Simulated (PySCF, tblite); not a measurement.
# Si₂H₆S: metal-cation adducts

Wanted: metal-cation adducts for Si₂H₆S (`[SiH3]S[SiH3]`).

Computed with tblite 0.8.0 and PySCF 2.14.0 and routines of our own; the level stands in each step. Atoms count from 0.

## Step 1: The starting structure

9 atoms, charge 0, multiplicity 1; geometry from: start built from the parent or by distance geometry.

## Step 2: Relaxing the molecule with GFN2-xTB

Job settings and geometry (Å):

```
{"job": {"kind": "relax", "xc": "GFN2-xTB", "basis": "xTB"}, "charge": 0, "multiplicity": 1}
Si     1.730600    -0.133500     0.064800
S      0.077200     0.631200    -1.161500
Si    -1.689800     0.155600    -0.030100
H      2.313600    -1.197600    -0.723300
H      2.602100     1.000200     0.317300
H      1.210400    -0.707100     1.309000
H     -1.412200    -0.747200     1.071400
H     -2.631300    -0.412200    -0.998500
H     -2.173400     1.422600     0.527700
```

On the command line:

```bash
$ OMP_NUM_THREADS=1 python redox_run.py task.json out
```

One launch serves the whole session: the jobs run in the order shown.

Output:

```text
step      E/eV     max force
  0    -267.11448    0.728
  1    -267.12849    0.533
  2    -267.13924    0.181
  3    -267.14145    0.197
  4    -267.14690    0.120
  5    -267.14811    0.129
  6    -267.15056    0.097
  7    -267.15114    0.056
  8    -267.15145    0.036
  9    -267.15158    0.039
 10    -267.15176    0.041
 11    -267.15202    0.054
 12    -267.15232    0.057
 13    -267.15252    0.035
 14    -267.15260    0.024
 15    -267.15267    0.027
 16    -267.15278    0.033
 17    -267.15295    0.046
 18    -267.15312    0.037
 19    -267.15321    0.021
 20    -267.15325    0.018
 21    -267.15327    0.016
 22    -267.15332    0.023
 23    -267.15338    0.033
 24    -267.15347    0.037
 25    -267.15359    0.036
 26    -267.15372    0.037
 27    -267.15381    0.022
 28    -267.15385    0.012
 29    -267.15386    0.011
 30    -267.15387    0.012
 31    -267.15391    0.023
 32    -267.15398    0.038
 33    -267.15415    0.055
 34    -267.15446    0.064
 35    -267.15487    0.071
 36    -267.15536    0.067
 37    -267.15609    0.122
 38    -267.15726    0.195
 39    -267.15945    0.279
 40    -267.16100    0.348
 41    -267.15508    0.332
 42    -267.16574    0.144
 43    -267.16719    0.083
 44    -267.16877    0.103
 45    -267.16947    0.093
 46    -267.17119    0.076
 47    -267.17395    0.088
 48    -267.17608    0.089
 49    -267.17703    0.077
 50    -267.17757    0.067
 51    -267.17884    0.075
 52    -267.17950    0.086
 53    -267.18115    0.075
 54    -267.18219    0.060
 55    -267.18248    0.061
 56    -267.18287    0.044
 57    -267.18301    0.039
 58    -267.18357    0.045
 59    -267.18392    0.057
 60    -267.18460    0.064
 61    -267.18486    0.040
 62    -267.18500    0.027
 63    -267.18509    0.033
 64    -267.18525    0.044
 65    -267.18549    0.047
 66    -267.18572    0.050
 67    -267.18586    0.038
 68    -267.18594    0.019
 69    -267.18599    0.015
 70    -267.18602    0.015
 71    -267.18609    0.026
 72    -267.18622    0.047
 73    -267.18647    0.068
 74    -267.18685    0.079
 75    -267.18724    0.068
 76    -267.18755    0.037
 77    -267.18779    0.047
 78    -267.18788    0.057
 79    -267.18817    0.081
 80    -267.18851    0.074
 81    -267.18950    0.079
 82    -267.19119    0.126
 83    -267.19005    0.255
 84    -267.19344    0.124
 85    -267.19459    0.068
 86    -267.19144    0.232
 87    -267.19642    0.029
 88    -267.19714    0.041
 89    -267.19654    0.172
 90    -267.19817    0.040
 91    -267.19854    0.043
 92    -267.19903    0.088
 93    -267.19953    0.040
 94    -267.19989    0.030
 95    -267.20062    0.032
 96    -267.20100    0.035
 97    -267.20126    0.034
 98    -267.20146    0.036
 99    -267.20170    0.042
100    -267.20192    0.031
101    -267.20206    0.028
102    -267.20213    0.022
103    -267.20216    0.009
```

Hardware: 1 thread of Arm Neoverse V1, shared host.

Relaxation path: (not every step is listed)

| step | energy from step 0 (eV) | largest force (eV/Å) |
| --- | --- | --- |
| 0 | 0.0000 | 0.7284 |
| 1 | -0.0140 | 0.5327 |
| 2 | -0.0248 | 0.1815 |
| 3 | -0.0270 | 0.1967 |
| 4 | -0.0324 | 0.1205 |
| 5 | -0.0336 | 0.1289 |
| 6 | -0.0361 | 0.0969 |
| 7 | -0.0367 | 0.0563 |
| 8 | -0.0370 | 0.0363 |
| 17 | -0.0385 | 0.0457 |
| 26 | -0.0392 | 0.0373 |
| 35 | -0.0404 | 0.0711 |
| 44 | -0.0543 | 0.1032 |
| 53 | -0.0667 | 0.0748 |
| 62 | -0.0705 | 0.0266 |
| 71 | -0.0716 | 0.0260 |
| 80 | -0.0740 | 0.0745 |
| 89 | -0.0821 | 0.1725 |
| 98 | -0.0870 | 0.0363 |
| 99 | -0.0872 | 0.0418 |
| 100 | -0.0874 | 0.0312 |
| 101 | -0.0876 | 0.0275 |
| 102 | -0.0876 | 0.0217 |
| 103 | -0.0877 | 0.0095 |

Distances of close pairs at the start and the end, largest changes first:

| bond | before (Å) | after (Å) | change (Å) |
| --- | --- | --- | --- |
| Si0–S1 | 2.196 | 2.146 | -0.050 |
| Si2–H7 | 1.465 | 1.451 | -0.014 |
| Si2–H8 | 1.466 | 1.458 | -0.008 |
| Si0–H5 | 1.465 | 1.458 | -0.007 |
| Si2–H6 | 1.451 | 1.458 | +0.007 |
| Si0–H4 | 1.452 | 1.458 | +0.006 |
| S1–Si2 | 2.151 | 2.146 | -0.006 |
| Si0–H3 | 1.447 | 1.451 | +0.004 |

The final coordinates are the input of the step that follows.

## Step 3: Vibrational analysis with GFN2-xTB

Job settings and geometry (Å):

```
{"job": {"kind": "ir", "xc": "GFN2-xTB", "basis": "xTB"}, "charge": 0, "multiplicity": 1}
Si     1.681958    -0.205736     0.093195
S      0.007621    -0.414332    -1.232148
Si    -1.674522     0.196175    -0.048258
H      2.806808    -0.620165    -0.724536
H      1.760795     1.188443     0.512587
H      1.469538    -1.069554     1.248628
H     -1.756344    -0.673095     1.119660
H     -2.793917     0.029768    -0.956654
H     -1.474814     1.580483     0.364406
```

Output:

```text
mode    cm-1     km/mol
  1      79.6      0.37
  2      83.3      0.01
  3     123.3      1.58
  4     479.0      2.84
  5     501.7     35.40
  6     515.5      0.12
  7     544.4    137.80
  8     545.9    114.71
  9     589.5     56.72
 10     741.9      0.52
 11     757.6    278.63
 12     759.6    844.37
 13     771.3      8.12
 14     774.1     33.58
 15     800.5    485.48
 16    2290.6      1.02
 17    2302.8    578.66
 18    2304.3     51.06
 19    2313.9    259.84
 20    2371.1    229.09
 21    2375.3    175.28
ZPE 131.739  H(298)-E 152.135  G(298)-E 53.863 kJ/mol  S 329.61 J/(mol K)
```

Hardware: 1 thread of Arm Neoverse V1, shared host.

The strongest bands and the atoms that carry them (share of the mass-weighted mode):

| cm⁻¹ | km/mol | atoms |
| --- | --- | --- |
| 544 | 137.8 | H3 21 %, H7 21 %, S1 19 %, H8 11 % |
| 758 | 278.6 | H7 30 %, H3 28 %, H4 12 % |
| 760 | 844.4 | H3 17 %, H5 17 %, H7 16 %, H8 16 % |
| 800 | 485.5 | H4 22 %, H6 22 %, H5 22 %, H8 22 % |
| 2303 | 578.7 | H5 40 %, H8 35 %, H4 11 %, H6 10 % |
| 2314 | 259.8 | H4 30 %, H5 25 %, H8 22 %, H6 21 % |
| 2371 | 229.1 | H7 54 %, H3 42 % |
| 2375 | 175.3 | H3 54 %, H7 42 % |

## Step 4: Optimising the geometry at PBE0-D3(BJ)/def2-SVP

The job, as its differences from that of step 3:

```diff
@@ -1,2 +1,2 @@
-{"job": {"kind": "ir", "xc": "GFN2-xTB", "basis": "xTB"}, "charge": 0, "multiplicity": 1}
+{"job": {"xc": "PBE0", "basis": "def2-SVP", "d3": "d3bj", "grid": 1, "kind": "geom"}, "charge": 0, "multiplicity": 1}
 Si     1.681958    -0.205736     0.093195
```

Output:

```text
step   0  E = -980.12060519  max force = 0.019361
step   1  E = -980.12519929  max force = 0.003637
step   2  E = -980.12535889  max force = 0.000715
step   3  E = -980.12537895  max force = 0.000196
step   4  E = -980.12538045  max force = 0.000214
optimisation converged
```

Wall time 11 s (1 thread of Arm Neoverse V1, shared host).

Along the way:

| step | energy from step 0 (eV) | largest force component (eV/Å) |
| --- | --- | --- |
| 0 | 0.0000 | 0.9956 |
| 1 | -0.1250 | 0.1870 |
| 2 | -0.1294 | 0.0368 |
| 3 | -0.1299 | 0.0101 |
| 4 | -0.1299 | 0.0110 |

Distances of close pairs at the start and the end, largest changes first:

| bond | before (Å) | after (Å) | change (Å) |
| --- | --- | --- | --- |
| Si0–H3 | 1.451 | 1.489 | +0.038 |
| Si2–H7 | 1.451 | 1.489 | +0.038 |
| Si0–H4 | 1.458 | 1.494 | +0.036 |
| Si0–H5 | 1.458 | 1.494 | +0.035 |
| Si2–H6 | 1.458 | 1.494 | +0.035 |
| Si2–H8 | 1.458 | 1.494 | +0.035 |
| Si0–S1 | 2.146 | 2.151 | +0.006 |
| S1–Si2 | 2.146 | 2.151 | +0.005 |

The end geometry stands in the next job.

| at the end point | value |
| --- | --- |
| point group (found at 0.08 Å tolerance) | C2v |
| rotational constants (GHz, main isotopes) | 9.481, 2.771, 2.258 |
| dipole moment (D) | 1.12 |

## Step 5: Single point (Si₂H₆S): wB97X-D3(BJ)/def2-TZVP

Geometry: PBE0-D3(BJ)/def2-SVP.

Job settings and geometry (Å):

```
{"job": {"kind": "sp", "xc": "wB97X", "basis": "def2-TZVP", "d3": "d3bj", "grid": 2}, "charge": 0, "multiplicity": 1}
Si     1.626482    -0.197663     0.039917
S     -0.006955    -0.420022    -1.342345
Si    -1.620840     0.172246    -0.049780
H      2.854909    -0.595720    -0.702232
H      1.744339     1.216862     0.504964
H      1.438666    -1.076946     1.232663
H     -1.698194    -0.713563     1.150292
H     -2.863068     0.044888    -0.861427
H     -1.449479     1.583413     0.408476
```

Output:

```text
coarse grid: 8592 points
cycle   1  E = -980.8949091865  dE = -2.197e-01  |g| = 3.129e-01  |ddm| = 2.124e+00
cycle   2  E = -980.9180550040  dE = -2.315e-02  |g| = 2.021e-01  |ddm| = 4.089e-01
cycle   3  E = -980.9278974668  dE = -9.842e-03  |g| = 2.890e-02  |ddm| = 1.690e-01
cycle   4  E = -980.9281795568  dE = -2.821e-04  |g| = 8.375e-03  |ddm| = 3.557e-02
cycle   5  E = -980.9282062672  dE = -2.671e-05  |g| = 1.796e-03  |ddm| = 1.139e-02
cycle   6  E = -980.9282077249  dE = -1.458e-06  |g| = 4.430e-04  |ddm| = 2.979e-03
final grid: 67832 points
cycle   7  E = -980.9325361341  dE = -1.106e-05  |g| = 2.020e-03  |ddm| = 9.773e-03
cycle   8  E = -980.9325366081  dE = -4.740e-07  |g| = 1.224e-03  |ddm| = 2.441e-03
cycle   9  E = -980.9325368583  dE = -2.502e-07  |g| = 1.099e-04  |ddm| = 9.815e-04
cycle  10  E = -980.9325368631  dE = -4.803e-09  |g| = 3.179e-05  |ddm| = 1.969e-04
converged SCF energy = -980.9325368631
```

Run time: 4.1 s. Hardware: 1 thread of Arm Neoverse V1, shared host; peak memory 0.6 GiB.

## Step 6: Relaxing the molecule with GFN2-xTB

This step treats AlH6SSi2+, `[SiH3]S[SiH3].[Al+]`.

Job settings and geometry (Å):

```
{"job": {"kind": "relax", "xc": "GFN2-xTB", "basis": "xTB"}, "charge": 1, "multiplicity": 1}
Si     1.642700    -0.203800     0.034600
S     -0.017700    -0.411400    -1.365400
Si    -1.603400     0.164600    -0.046600
H      2.852400    -0.581100    -0.722800
H      1.741100     1.213000     0.516300
H      1.427700    -1.078700     1.223900
H     -1.697800    -0.707700     1.139300
H     -2.851600     0.053900    -0.856400
H     -1.440500     1.576600     0.407200
Al    -0.015200    -1.425900    -3.487600
```

Output:

```text
step      E/eV     max force
  0    -283.51431    2.873
  1    -283.71893    1.646
  2    -283.84577    0.470
  3    -283.87211    0.492
  4    -283.91561    0.618
  5    -283.93901    0.576
  6    -283.95515    0.408
  7    -283.96885    0.315
  8    -283.97656    0.298
  9    -283.98432    0.224
 10    -283.98943    0.142
 11    -283.99059    0.064
 12    -283.99093    0.066
 13    -283.99136    0.062
 14    -283.99190    0.097
 15    -283.99261    0.120
 16    -283.99349    0.109
 17    -283.99450    0.089
 18    -283.99539    0.083
 19    -283.99594    0.057
 20    -283.99629    0.056
 21    -283.99675    0.059
 22    -283.99756    0.090
 23    -283.99872    0.122
 24    -283.99981    0.109
 25    -284.00046    0.085
 26    -284.00079    0.052
 27    -284.00099    0.039
 28    -284.00113    0.029
 29    -284.00121    0.027
 30    -284.00129    0.030
 31    -284.00144    0.039
 32    -284.00165    0.044
 33    -284.00187    0.032
 34    -284.00197    0.018
 35    -284.00200    0.012
 36    -284.00202    0.010
 37    -284.00205    0.017
 38    -284.00208    0.020
 39    -284.00213    0.015
 40    -284.00216    0.013
 41    -284.00217    0.011
 42    -284.00218    0.010
```

Relaxation path: (not every step is listed)

| step | energy from step 0 (eV) | largest force (eV/Å) |
| --- | --- | --- |
| 0 | 0.0000 | 2.8727 |
| 1 | -0.2046 | 1.6464 |
| 2 | -0.3315 | 0.4699 |
| 3 | -0.3578 | 0.4918 |
| 4 | -0.4013 | 0.6181 |
| 5 | -0.4247 | 0.5758 |
| 6 | -0.4408 | 0.4078 |
| 7 | -0.4545 | 0.3151 |
| 8 | -0.4622 | 0.2976 |
| 10 | -0.4751 | 0.1418 |
| 12 | -0.4766 | 0.0665 |
| 14 | -0.4776 | 0.0969 |
| 16 | -0.4792 | 0.1089 |
| 18 | -0.4811 | 0.0826 |
| 20 | -0.4820 | 0.0559 |
| 22 | -0.4832 | 0.0899 |
| 24 | -0.4855 | 0.1087 |
| 26 | -0.4865 | 0.0520 |
| 28 | -0.4868 | 0.0291 |
| 30 | -0.4870 | 0.0296 |
| 32 | -0.4873 | 0.0440 |
| 34 | -0.4877 | 0.0178 |
| 36 | -0.4877 | 0.0104 |
| 37 | -0.4877 | 0.0166 |
| 38 | -0.4878 | 0.0195 |
| 39 | -0.4878 | 0.0149 |
| 40 | -0.4878 | 0.0127 |
| 41 | -0.4879 | 0.0114 |
| 42 | -0.4879 | 0.0101 |

Close pairs (by a distance rule), those that changed most:

| bond | before (Å) | after (Å) | change (Å) |
| --- | --- | --- | --- |
| S1–Si2 | 2.141 | 2.273 | +0.132 |
| S1–Al9 | 2.352 | 2.260 | -0.092 |
| Si0–S1 | 2.182 | 2.272 | +0.090 |
| Si0–H4 | 1.500 | 1.455 | -0.045 |
| Si2–H7 | 1.492 | 1.454 | -0.038 |
| Si0–H5 | 1.492 | 1.455 | -0.037 |
| Si2–H8 | 1.492 | 1.455 | -0.037 |
| Si0–H3 | 1.476 | 1.454 | -0.022 |

The end geometry stands in the next job.

## Step 7: Harmonic vibrations with GFN2-xTB

Job settings and geometry (Å):

```
{"job": {"kind": "ir", "xc": "GFN2-xTB", "basis": "xTB"}, "charge": 1, "multiplicity": 1}
Si     1.831515    -0.211541     0.108227
S     -0.014590    -0.478126    -1.188811
Si    -1.820500     0.206574     0.009531
H      2.868532    -0.631915    -0.820931
H      1.733359     1.210794     0.398286
H      1.510060    -1.114880     1.201973
H     -1.762464    -0.729953     1.121078
H     -2.876911     0.012646    -0.971052
H     -1.424011     1.575853     0.301292
Al    -0.007164    -1.239838    -3.316996
```

Output:

```text
mode    cm-1     km/mol
  1      12.7      1.34
  2      53.2      0.00
  3      66.5      0.19
  4      85.4      9.39
  5      89.1      2.05
  6     301.1      4.44
  7     377.0    107.58
  8     422.6     57.62
  9     522.7      0.69
 10     529.6     41.18
 11     541.6     82.87
 12     565.3     66.76
 13     686.9      0.05
 14     704.4     83.85
 15     708.0    257.17
 16     713.2    105.54
 17     741.9    473.05
 18     763.0    254.64
 19    2345.3      4.09
 20    2348.1      7.24
 21    2353.3     58.10
 22    2355.5     53.20
 23    2360.3    307.96
 24    2365.3    196.93
ZPE 131.661  H(298)-E 158.700  G(298)-E 40.622 kJ/mol  S 396.03 J/(mol K)
```

The strongest bands and the atoms that carry them (share of the mass-weighted mode):

| cm⁻¹ | km/mol | atoms |
| --- | --- | --- |
| 377 | 107.6 | S1 53 %, Si0 23 %, Si2 20 % |
| 704 | 83.8 | H5 24 %, H8 23 %, H4 23 %, H6 22 % |
| 708 | 257.2 | H7 31 %, H3 29 %, H4 11 % |
| 713 | 105.5 | H6 24 %, H5 23 %, H8 21 %, H4 21 % |
| 742 | 473.1 | H4 17 %, H5 17 %, H8 16 %, H6 16 % |
| 763 | 254.6 | H8 17 %, H4 16 %, H6 16 %, H5 16 % |
| 2360 | 308.0 | H4 29 %, H5 25 %, H8 21 %, H6 14 % |
| 2365 | 196.9 | H7 26 %, H3 21 %, H5 20 %, H6 18 % |

## Step 8: Relaxing the molecule at PBE0-D3(BJ)/def2-SVP

This step treats AlH6SSi2+, `[SiH3]S[SiH3].[Al+]`.

The job, as its differences from that of step 7:

```diff
@@ -1,2 +1,2 @@
-{"job": {"kind": "ir", "xc": "GFN2-xTB", "basis": "xTB"}, "charge": 1, "multiplicity": 1}
+{"job": {"xc": "PBE0", "basis": "def2-SVP", "d3": "d3bj", "grid": 1, "kind": "geom"}, "charge": 1, "multiplicity": 1}
 Si     1.831515    -0.211541     0.108227
```

Output:

```text
step   0  E = -1222.10677217  max force = 0.029588
step   1  E = -1222.11755636  max force = 0.007374
step   2  E = -1222.11814809  max force = 0.002300
step   3  E = -1222.11823942  max force = 0.001001
step   4  E = -1222.11825644  max force = 0.000489
step   5  E = -1222.11825800  max force = 0.000125
optimisation converged
```

It took 23 s on 1 thread of Arm Neoverse V1, shared host.

The steps of the relaxation:

| step | energy from step 0 (eV) | largest force component (eV/Å) |
| --- | --- | --- |
| 0 | 0.0000 | 1.5215 |
| 1 | -0.2935 | 0.3792 |
| 2 | -0.3096 | 0.1183 |
| 3 | -0.3120 | 0.0515 |
| 4 | -0.3125 | 0.0251 |
| 5 | -0.3125 | 0.0064 |

Close pairs (by a distance rule), those that changed most:

| bond | before (Å) | after (Å) | change (Å) |
| --- | --- | --- | --- |
| S1–Al9 | 2.260 | 2.516 | +0.256 |
| Si0–S1 | 2.272 | 2.216 | -0.056 |
| S1–Si2 | 2.273 | 2.217 | -0.056 |
| Si2–H7 | 1.454 | 1.484 | +0.030 |
| Si0–H3 | 1.454 | 1.484 | +0.030 |
| Si0–H5 | 1.455 | 1.483 | +0.029 |
| Si2–H6 | 1.455 | 1.483 | +0.029 |
| Si0–H4 | 1.455 | 1.484 | +0.029 |

The next job starts from the end point, and lists it.

| at the end point | value |
| --- | --- |
| rotational constants (GHz, main isotopes) | 2.309, 1.774, 1.029 |

## Step 9: Single point (AlH6SSi2+): wB97X-D3(BJ)/def2-TZVP

Geometry: PBE0-D3(BJ)/def2-SVP.

Job settings and geometry (Å):

```
{"job": {"kind": "sp", "xc": "wB97X", "basis": "def2-TZVP", "d3": "d3bj", "grid": 2}, "charge": 1, "multiplicity": 1}
Si     1.805490    -0.167668     0.099850
S     -0.002478    -0.492331    -1.138961
Si    -1.798671     0.154947    -0.012547
H      2.897307    -0.593490    -0.810866
H      1.829295     1.279898     0.423961
H      1.649607    -1.038581     1.290614
H     -1.891375    -0.739480     1.167242
H     -2.887928    -0.047177    -1.000237
H     -1.569443     1.577873     0.339743
Al    -0.005943    -1.322981    -3.514124
```

Output:

```text
coarse grid: 10216 points
cycle   1  E = -1223.0887921889  dE = -3.946e-02  |g| = 3.244e-01  |ddm| = 2.203e+00
cycle   2  E = -1223.1250543464  dE = -3.626e-02  |g| = 1.493e-01  |ddm| = 5.871e-01
cycle   3  E = -1223.1288145666  dE = -3.760e-03  |g| = 3.186e-02  |ddm| = 1.328e-01
cycle   4  E = -1223.1292011293  dE = -3.866e-04  |g| = 9.985e-03  |ddm| = 5.072e-02
cycle   5  E = -1223.1292399823  dE = -3.885e-05  |g| = 2.862e-03  |ddm| = 1.356e-02
cycle   6  E = -1223.1292442931  dE = -4.311e-06  |g| = 6.990e-04  |ddm| = 5.386e-03
final grid: 79720 points
cycle   7  E = -1223.1343101598  dE = -1.427e-05  |g| = 3.067e-03  |ddm| = 1.166e-02
cycle   8  E = -1223.1343109362  dE = -7.764e-07  |g| = 1.772e-03  |ddm| = 3.035e-03
cycle   9  E = -1223.1343113851  dE = -4.489e-07  |g| = 1.756e-04  |ddm| = 1.373e-03
cycle  10  E = -1223.1343113954  dE = -1.032e-08  |g| = 5.911e-05  |ddm| = 2.937e-04
cycle  11  E = -1223.1343113974  dE = -1.934e-09  |g| = 1.236e-05  |ddm| = 1.513e-04
converged SCF energy = -1223.1343113974
```

Run time: 8.4 s. Hardware: 1 thread of Arm Neoverse V1, shared host; peak memory 0.78 GiB.

(Part 1 of 3 ends here.)
